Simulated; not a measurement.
# Si2As2O: a trial structure relaxed, part 3 of 3

Where does this trial cell of Si2As2O go when cell and atoms are let free?

DFT PBE, scalar-relativistic, plane waves, PAW. The steps go on from the part before.

**4. Relaxation on the finer mesh**

The end of the coarse run is made exact in the group found at a tolerance of 0.06 Å and reduced to its primitive cell.

The input, input.yaml:

```yaml
crystal:
  lattice:
    - [3.7759462873, 0.0, 0.0]
    - [-1.8879731436, 3.2700654081, 0.0]
    - [0.0, 0.0, 9.6511285334]
  atoms:
    - { symbol: Si, position: [0.3333333333, 0.6666666667, 0.5] }
    - { symbol: Si, position: [0.6666666667, 0.3333333333, 0.5] }
    - { symbol: As, position: [0.3333333333, 0.6666666667, 0.8135200196] }
    - { symbol: As, position: [0.3333333333, 0.6666666667, 0.1864799804] }
    - { symbol: O, position: [0.3333333333, 0.6666666667, 0.0] }
basis:
  ecutwfc: 420
kpoints:
  mp_grid: { grid: [12, 12, 4] }
hamiltonian:
  xc: pbe
scf:
  occupations: { method: gaussian, width: 0.1 }
output:
  forces: true
  stress: true
  eigenvalues: true
relax:
  adjacent_minimum: "off"
  f_tol: 0.01
  max_steps: 80
  cell: { stress_tol: 0.05 }
```

On the command line:

```
$ dft run input.yaml --threads 1 --pin off --max-ram 2560MiB --backend cpu --events-out ev --progress --plain --runs-dir out
```

Standard output:

```text
Warning: RAYON_NUM_THREADS=1 ignored (pool sized by the plan → 1); use --threads N
Engine: dft, x86_64-unknown-linux-gnu
Pseudopotentials: kind: paw
Pseudopotential: Si, paw, valence charge 4, recommended cutoff 420 eV (normal), Si.paw
Pseudopotential: As, paw, valence charge 15, recommended cutoff 420 eV (normal), As.paw
Pseudopotential: O, paw, valence charge 6, recommended cutoff 420 eV (normal), O.paw
Functional definition: PBE
  parameter kappa = 0.804
  parameter beta = 0.06672455060314922
  exchange = pbe_x(kappa = kappa, mu = beta*pi^2/3)
  correlation = pbe_c(beta = beta)
Crystal: 5 atoms, lattice volume = 119.168 Å³
Basis set: ecut = 420 eV, 2349 PW (Γ), exchange–correlation on 54×54×144 points (8 copies of the dense FFT grid, shifted against one another)
Bands: 27, of which v1, the nominal top of the filled ones, is band 22 counted from 1 (21 counted from 0)
Symmetry: 12 space group operations
Space group: P-6m2 (ITA 187), of the structure as read, at distance tolerance 4.9e-5 Å
k-points: 57 of 576 (time reversal used)
Non-local potential: Si, projectors of the file, l = 0: 2, l = 1: 2, l = 2: 2
Non-local potential: As, projectors of the file, l = 0: 2, l = 1: 2, l = 2: 3, l = 3: 1
Non-local potential: O, projectors of the file, l = 0: 2, l = 1: 2, l = 2: 1
PAW form: soft (Blöchl's): semilocal exchange-correlation on the pseudo side does not see the compensation charge
PAW one-centre angular grid: Si, 110 points (default); XC on 64 Gauss nodes
PAW one-centre angular grid: As, 590 points (default); XC on 64 Gauss nodes
PAW one-centre angular grid: O, 110 points (default); XC on 64 Gauss nodes
Initial density: superposition of atomic densities (neutral atoms: chi_scale 0, normalization atom), corrected by the library's trained network
Initial wavefunctions: pseudopotential atomic-orbital guess
Functional: x = pbe(κ = 0.804, μ = 0.2195149727645171), c = pbe(β = 0.06672455060314922)
SCF iter   1: F=—  HF=-11546.907823 eV  |F-HF|=—  |Δ(HF+E_count)|=         —  Δρ=5.64e-3  dr2=2.19e-1  ethr=1.77e-3  ⟨swp⟩=6.5  Hψ=7347  notcnv=0
preconditioner: auto → LDOS  [metal: Δε(μ)=0.050 eV  Ē_g=7.253 eV  σ=0.100 eV  W_gap=0.28  n_scr=24 (ndim 8)  ℏωp=16.0 eV  f_vac=0.045  D(μ)=2.07/eV (n_scr^D=4)  β→1.0]
SCF iter   2: F=—  HF=-11546.872795 eV  |F-HF|=—  |Δ(HF+E_count)|=   3.50e-2  Δρ=3.07e-3  dr2=2.61e-2  ethr=4.99e-4  ⟨swp⟩=3.2  Hψ=2563  notcnv=0  defer=27
SCF iter   3: F=—  HF=-11546.868817 eV  |F-HF|=—  |Δ(HF+E_count)|=   3.98e-3  Δρ=9.50e-4  dr2=2.42e-3  ethr=5.94e-5  ⟨swp⟩=2.0  Hψ=2370  notcnv=0  defer=27
SCF iter   4: F=—  HF=-11546.868403 eV  |F-HF|=—  |Δ(HF+E_count)|=   4.14e-4  Δρ=2.09e-4  dr2=1.19e-4  ethr=5.50e-6  ⟨swp⟩=2.0  Hψ=2119  notcnv=0  defer=27
SCF iter   5: F=—  HF=-11546.868429 eV  |F-HF|=—  |Δ(HF+E_count)|=   2.61e-5  Δρ=5.24e-5  dr2=3.96e-6  ethr=2.70e-7  ⟨swp⟩=2.2  Hψ=2002  notcnv=0  defer=27
SCF iter   6: F=—  HF=-11546.868452 eV  |F-HF|=—  |Δ(HF+E_count)|=   2.30e-5  Δρ=1.17e-5  dr2=2.87e-7  ethr=9.00e-9  ⟨swp⟩=2.0  Hψ=2794  notcnv=0  defer=24
SCF iter   7: F=-11546.868452 eV  HF=-11546.868452 eV  |F-HF|=3.04e-9  |Δ(HF+E_count)|=   1.22e-8  Δρ=4.00e-6  dr2=2.43e-8  ethr=2.27e-10  ⟨swp⟩=7.6  Hψ=6886  notcnv=0
SCF 1 converged in 7 iterations: F = -11546.868452 eV  dr2 = 2.43e-8
relax step   1: F+E_penalty+E_count = -11546.86845165 eV  Δ(F+E_penalty+E_count) = +0.000e0 eV  max|allowed force component| = 1.445e-1 eV/Å  Δτ_max = 0.0000 Å  P = +0.106 GPa  Ω = 119.168 Å³  (7 SCF iters, dr2 threshold 1.00e-7 eV, accepted)
Crystal: 5 atoms, lattice volume = 118.644 Å³
Basis set: ecut = 420 eV, 2313 PW (Γ), exchange–correlation on 54×54×144 points (8 copies of the dense FFT grid, shifted against one another)
Initial density: handed on by an earlier stage of this run
Initial wavefunctions: those handed on with the density
iter 1 solved again at ethr=3.42e-6 eV; its pass at ethr=3.10e-3 eV (dr2=1.50e-3 eV) is discarded
SCF iter   1: F=—  HF=-11546.870036 eV  |F-HF|=—  |Δ(HF+E_count)|=         —  Δρ=7.15e-4  dr2=1.56e-3  ethr=3.42e-6  ⟨swp⟩=2.0  Hψ=7396  notcnv=0
preconditioner: auto → LDOS  [metal: Δε(μ)=0.035 eV  Ē_g=7.269 eV  σ=0.100 eV  W_gap=0.20  n_scr=24 (ndim 8)  ℏωp=16.0 eV  f_vac=0.041  D(μ)=2.22/eV (n_scr^D=4)  β→1.0]
SCF iter   2: F=—  HF=-11546.869812 eV  |F-HF|=—  |Δ(HF+E_count)|=   2.23e-4  Δρ=2.75e-4  dr2=2.02e-4  ethr=3.42e-6  ⟨swp⟩=2.0  Hψ=1957  notcnv=0
SCF iter   3: F=—  HF=-11546.869802 eV  |F-HF|=—  |Δ(HF+E_count)|=   1.06e-5  Δρ=6.52e-5  dr2=1.05e-5  ethr=4.59e-7  ⟨swp⟩=2.0  Hψ=2166  notcnv=0
SCF iter   4: F=-11546.869800 eV  HF=-11546.869800 eV  |F-HF|=4.72e-8  |Δ(HF+E_count)|=   1.89e-6  Δρ=1.73e-5  dr2=3.26e-7  ethr=1.14e-9  ⟨swp⟩=4.1  Hψ=7457  notcnv=0
SCF 2 converged in 4 iterations: F = -11546.869800 eV  dr2 = 3.26e-7
relax step   2: F+E_penalty+E_count = -11546.86979989 eV  Δ(F+E_penalty+E_count) = -1.348e-3 eV  max|allowed force component| = 8.837e-2 eV/Å  Δτ_max = 0.0096 Å  P = +0.160 GPa  Ω = 118.644 Å³  energy of the carried Pulay correction = +3.783e-4 eV  (4 SCF iters, dr2 threshold 5.00e-7 eV, accepted)
Crystal: 5 atoms, lattice volume = 118.762 Å³
iter 1 solved again at ethr=1.07e-6 eV; its pass at ethr=3.10e-3 eV (dr2=4.70e-4 eV) is discarded
SCF iter   1: F=—  HF=-11546.870147 eV  |F-HF|=—  |Δ(HF+E_count)|=         —  Δρ=3.59e-4  dr2=4.63e-4  ethr=1.07e-6  ⟨swp⟩=2.0  Hψ=7219  notcnv=0
preconditioner: auto → LDOS  [metal: Δε(μ)=0.037 eV  Ē_g=7.253 eV  σ=0.100 eV  W_gap=0.21  n_scr=24 (ndim 8)  ℏωp=16.0 eV  f_vac=0.042  D(μ)=2.25/eV (n_scr^D=4)  β→1.0]
SCF iter   2: F=—  HF=-11546.870081 eV  |F-HF|=—  |Δ(HF+E_count)|=   6.61e-5  Δρ=2.62e-4  dr2=8.56e-5  ethr=1.05e-6  ⟨swp⟩=2.0  Hψ=2201  notcnv=0
SCF iter   3: F=—  HF=-11546.870064 eV  |F-HF|=—  |Δ(HF+E_count)|=   1.67e-5  Δρ=3.76e-5  dr2=3.82e-6  ethr=1.95e-7  ⟨swp⟩=2.0  Hψ=2239  notcnv=0
SCF iter   4: F=-11546.870063 eV  HF=-11546.870063 eV  |F-HF|=8.61e-9  |Δ(HF+E_count)|=   7.36e-7  Δρ=9.19e-6  dr2=9.93e-8  ethr=1.14e-9  ⟨swp⟩=6.9  Hψ=7280  notcnv=0
SCF 3 converged in 4 iterations: F = -11546.870063 eV  dr2 = 9.93e-8
relax step   3: F+E_penalty+E_count = -11546.87006315 eV  Δ(F+E_penalty+E_count) = -2.633e-4 eV  max|allowed force component| = 2.241e-2 eV/Å  Δτ_max = 0.0037 Å  P = -0.051 GPa  Ω = 118.762 Å³  energy of the carried Pulay correction = +2.929e-4 eV  (4 SCF iters, dr2 threshold 5.00e-7 eV, accepted)
Crystal: 5 atoms, lattice volume = 118.677 Å³
iter 1 solved again at ethr=1.62e-7 eV; its pass at ethr=3.10e-3 eV (dr2=7.13e-5 eV) is discarded
SCF iter   1: F=—  HF=-11546.870164 eV  |F-HF|=—  |Δ(HF+E_count)|=         —  Δρ=9.31e-5  dr2=7.19e-5  ethr=1.62e-7  ⟨swp⟩=2.4  Hψ=7739  notcnv=0
preconditioner: auto → LDOS  [metal: Δε(μ)=0.036 eV  Ē_g=7.255 eV  σ=0.100 eV  W_gap=0.20  n_scr=24 (ndim 8)  ℏωp=16.0 eV  f_vac=0.041  D(μ)=2.24/eV (n_scr^D=4)  β→1.0]
SCF iter   2: F=—  HF=-11546.870170 eV  |F-HF|=—  |Δ(HF+E_count)|=   5.68e-6  Δρ=7.50e-5  dr2=1.03e-5  ethr=1.62e-7  ⟨swp⟩=2.0  Hψ=2164  notcnv=0
SCF iter   3: F=—  HF=-11546.870168 eV  |F-HF|=—  |Δ(HF+E_count)|=   2.08e-6  Δρ=9.50e-6  dr2=3.47e-7  ethr=2.34e-8  ⟨swp⟩=2.4  Hψ=2532  notcnv=0
SCF iter   4: F=-11546.870168 eV  HF=-11546.870168 eV  |F-HF|=2.37e-9  |Δ(HF+E_count)|=   6.86e-8  Δρ=1.98e-6  dr2=1.12e-8  ethr=1.72e-10  ⟨swp⟩=6.0  Hψ=6493  notcnv=0
SCF 4 converged in 4 iterations: F = -11546.870168 eV  dr2 = 1.12e-8
relax step   4: F+E_penalty+E_count = -11546.87016789 eV  Δ(F+E_penalty+E_count) = -1.047e-4 eV  max|allowed force component| = 4.602e-4 eV/Å  Δτ_max = 0.0004 Å  P = +0.003 GPa  Ω = 118.677 Å³  energy of the carried Pulay correction = +3.544e-4 eV  (4 SCF iters, dr2 threshold 7.56e-8 eV, accepted)
Initial wavefunctions: pseudopotential atomic-orbital guess (no wavefunctions were taken with the density)
iter 1 solved again at ethr=5.34e-7 eV; its pass at ethr=3.10e-3 eV (dr2=2.35e-4 eV) is discarded
SCF iter   1: F=—  HF=-11546.869833 eV  |F-HF|=—  |Δ(HF+E_count)|=         —  Δρ=1.51e-5  dr2=6.27e-8  ethr=5.34e-7  ⟨swp⟩=2.9  Hψ=10919  notcnv=0
eigensolver tolerance schedule: the retry pair's looser diagonalisation over-reported the residual by 3748.05 of it (diagonalisation noise at 1.82 of the residual, at the tolerance the schedule requests for it); recorded, not acted on — ethr = c·dr2/N_el stays at c = 1.0e-1
preconditioner: auto → LDOS  [metal: Δε(μ)=0.036 eV  Ē_g=7.256 eV  σ=0.100 eV  W_gap=0.20  n_scr=24 (ndim 8)  ℏωp=16.0 eV  f_vac=0.041  D(μ)=2.25/eV (n_scr^D=4)  β→1.0]
SCF iter   2: F=—  HF=-11546.869849 eV  |F-HF|=—  |Δ(HF+E_count)|=   1.57e-5  Δρ=5.78e-6  dr2=2.54e-8  ethr=1.42e-10  ⟨swp⟩=3.0  Hψ=3072  notcnv=0
SCF iter   3: F=—  HF=-11546.869849 eV  |F-HF|=—  |Δ(HF+E_count)|=   5.56e-9  Δρ=8.37e-7  dr2=5.22e-10  ethr=5.78e-11  ⟨swp⟩=2.1  Hψ=2224  notcnv=0
SCF iter   4: F=—  HF=-11546.869849 eV  |F-HF|=—  |Δ(HF+E_count)|=  2.27e-10  Δρ=2.88e-7  dr2=1.50e-10  ethr=1.00e-12  ⟨swp⟩=6.5  Hψ=6839  notcnv=0
SCF iter   5: F=-11546.869849 eV  HF=-11546.869849 eV  |F-HF|=2.55e-11  |Δ(HF+E_count)|=  6.91e-11  Δρ=1.59e-7  dr2=3.06e-11  ethr=1.00e-12  ⟨swp⟩=4.2  Hψ=5412  notcnv=0
SCF 5 converged in 5 iterations: F = -11546.869849 eV  dr2 = 3.06e-11
relax step   5: F+E_penalty+E_count = -11546.86984868 eV  Δ(F+E_penalty+E_count) = +3.192e-4 eV  max|allowed force component| = 4.708e-4 eV/Å  Δτ_max = 0.0000 Å  P = -0.001 GPa  Ω = 118.677 Å³  stress off target by 3.26e-2 GPa  SCF on the basis re-selected at this cell (its energy is not comparable with the rows above)  (5 SCF iters)
basis re-selected at this cell: Δ(F+E_penalty+E_count) = +3.192e-4 eV, ΔP = -0.004 GPa vs the last step (what re-selecting the basis moved, of the pressure what is left beyond the Pulay correction that the steps carried, after the strain that the cell walked since its last selection, with what the two solves' SCF thresholds leave and, on support functions, any second-order correction that the steps lacked; it is no measure of the basis error at this ecutwfc). This SCF's stress stands 3.26e-2 GPa from its target on what of the cell is left free (relax.cell.stress_tol is 5.00e-2 GPa) and its largest allowed force component is 4.71e-4 eV/Å (relax.f_tol is 1.00e-2 eV/Å): within both
SCF converged after 5 iterations
Free energy (F): -11546.869849 eV
Harris-Foulkes:  -11546.869849 eV  (|F-HF|=2.55e-11)
Internal energy: -11546.858588 eV  (E = F + TS)
E sigma→0 (E₀):  -11546.864219 eV
Entropy (-TS):   -0.011260 eV (-2.252 meV/atom)
Fermi energy:    5.302496 eV
--- Per-component energies (eV) ---
  E_band       = -656.097298
  E_kinetic    = 452.995860
  E_local      = -5438.014808  (includes V_loc(G=0)·N_el)
  E_nonlocal   = -1239.199494
  E_hartree    = 2740.797027
  E_xc         = -337.303477
  E_vxc        = -338.709215  (∫ρ·V_xc dr)
  E_paw        = -4852.904290  (= ΣΔE_a)
  E_vpaw       = 425.233723  (= ΣTr[D̂ρ^β])
  E_aug_tail   = 0.002456  (compensation charges beyond the density's cutoff)
  E_ewald      = -2873.231862
  E_smearing   = -0.011260  (= −TS)
  E_closure    = 0.000000  (closes the sum)
  Σ components = -11546.869849   (vs F -11546.869849, Δ=0.00e0)
--- Forces (eV/Å), atoms counted from 1 ---
  atom   1  Si    -0.00000000     0.00000000     0.00000000
  atom   2  Si     0.00000000    -0.00000000     0.00000000
  atom   3  As     0.00000000    -0.00000000     0.00047076
  atom   4  As     0.00000000    -0.00000000    -0.00047076
  atom   5  O     -0.00000000    -0.00000000     0.00000000
  max |Σ_I F_I| component: 2.78e-17 eV/Å
--- Stress (GPa, compression-positive) ---
        0.015183       0.000000       0.000000
       -0.000000       0.015183       0.000000
        0.000000       0.000000      -0.032554
  P = ⅓ Tr σ = -0.0007 GPa (-0.007 kbar)
--- Band table (eV; the first three rows and the last of 57) ---
  k-point 0: bands = ["-31.2391", "-31.2278", "-31.1690", "-31.1690", "-31.1674", "-31.1674", "-31.1017", "-31.1017", "-31.1017", "-31.1017", "-14.8045", "-7.0311", "-6.8621", "-4.0394", "-1.3237", "1.2878", "1.2878", "2.9720", "3.4084", "3.4084", "5.9293", "6.5408", "6.5408", "7.4651", "7.4651", "7.5658", "8.0697"]
  k-point 1: bands = ["-31.2391", "-31.2278", "-31.1690", "-31.1690", "-31.1674", "-31.1674", "-31.1017", "-31.1017", "-31.1017", "-31.1017", "-14.8045", "-7.2213", "-6.5808", "-4.2885", "-0.9318", "1.2885", "1.2885", "2.3785", "3.4028", "3.4028", "6.5428", "6.5745", "6.5745", "7.4943", "7.4943", "7.6291", "7.9905"]
  k-point 2: bands = ["-31.2391", "-31.2278", "-31.1690", "-31.1690", "-31.1674", "-31.1674", "-31.1017", "-31.1017", "-31.1017", "-31.1017", "-14.8045", "-7.3115", "-6.3812", "-4.5294", "-0.4778", "1.2892", "1.2892", "1.7882", "3.3972", "3.3972", "6.6092", "6.6092", "7.0628", "7.5388", "7.5388", "7.8369", "7.8952"]
  k-point 56: bands = ["-31.2380", "-31.2267", "-31.1695", "-31.1695", "-31.1679", "-31.1679", "-31.1005", "-31.1005", "-31.1004", "-31.1004", "-14.7011", "-6.4741", "-3.4462", "-3.3619", "-3.2047", "-0.0424", "0.3783", "0.4396", "0.4561", "3.7627", "3.8552", "3.8580", "4.3776", "4.7376", "6.5407", "9.6277", "10.1611"]
--- Relaxed structure (4 steps of the walk, 4 accepted, 1 SCFs on fresh bases) ---
  F+E_penalty+E_count = -11546.86984868 eV   max|allowed force component| = 4.708e-4 eV/Å   (the final SCF, on the basis selected at the relaxed cell)
  cell:  # Å, volume = 118.6770 Å³
    - [3.7744862065479534, -2.8856367449615554e-11, 0.0]
    - [-1.8872431032489865, 3.2688009411189136, 0.0]
    - [0.0, 0.0, 9.618786731097641]
  atoms:
    - { symbol: Si, position: [0.33333333333333337, 0.6666666666666666, 0.4999999999999999] }
    - { symbol: Si, position: [0.6666666666666665, 0.33333333333333326, 0.4999999999999999] }
    - { symbol: As, position: [0.33333333333333337, 0.6666666666666666, 0.8121097476361134] }
    - { symbol: As, position: [0.33333333333333337, 0.6666666666666666, 0.18789025236388643] }
    - { symbol: O, position: [0.33333333333333337, 0.6666666666666666, 8.987153522893143e-21] }
```

Wall time 2.4 min (1 thread of Intel Xeon at 2.50GHz (Skylake/Cascade Lake), shared host); peak memory 0.48 GiB.

The steps of the relaxation:

| step | energy from step 1 (eV/cell) | largest force component (eV/Å) | pressure (GPa) | volume (Å³) |
| --- | --- | --- | --- | --- |
| 1 | 0.0000 | 0.1445 | 0.11 | 119.17 |
| 2 | -0.0013 | 0.0884 | 0.16 | 118.64 |
| 3 | -0.0016 | 0.0224 | -0.05 | 118.76 |
| 4 | -0.0017 | 0.0005 | 0.00 | 118.68 |
| 5 | -0.0014 | 0.0005 | 0.00 | 118.68 |

Step 1 is the start. Step 5 repeats the geometry before it on a plane-wave basis chosen anew for that cell, so its energy need not be comparable with the rows above.

|  | before | after | change |
| --- | --- | --- | --- |
| a (Å) | 3.776 | 3.774 | 0.0 % |
| b (Å) | 3.776 | 3.774 | 0.0 % |
| c (Å) | 9.651 | 9.619 | -0.3 % |
| volume (Å³/atom) | 23.83 | 23.74 | -0.4 % |
| shortest distance (Å) | 1.800 | 1.807 | +0.4 % |
| space group (0.01 Å) | P-6m2 | P-6m2 | same |

Forces and stress were held to the start's 12 operations: a distortion of lower symmetry was not tested.

**5. Outcome**

This closing draws on all 3 parts. Changes of volume or cell count from the first structure of part 1.

| quantity | value |
| --- | --- |
| symmetry at the end (tolerance 0.05 Å) | space group P-6m2 (No. 187) |
| conventional cell | a = 3.774 Å, b = 3.774 Å, c = 9.619 Å, α = 90.00°, β = 90.00°, γ = 120.00° |
| volume | 23.74 Å³/atom |
| energy over the elements (uncorrected; H, N, O, F and Cl as molecules) | +0.40 eV/atom |
| gap on the mesh | none (metal) |

What this shows: The space group P-6m2 (No. 187) is kept, and the volume per atom grows by 23.1 % from the first guess. With a positive formation energy it can't be a ground state. No finished test with a distortion of lower symmetry is shown, so the end may be a saddle point. Where forces pass 15 eV/Å atoms stand far too close, the PAW spheres overlap strongly and those numbers are rough.
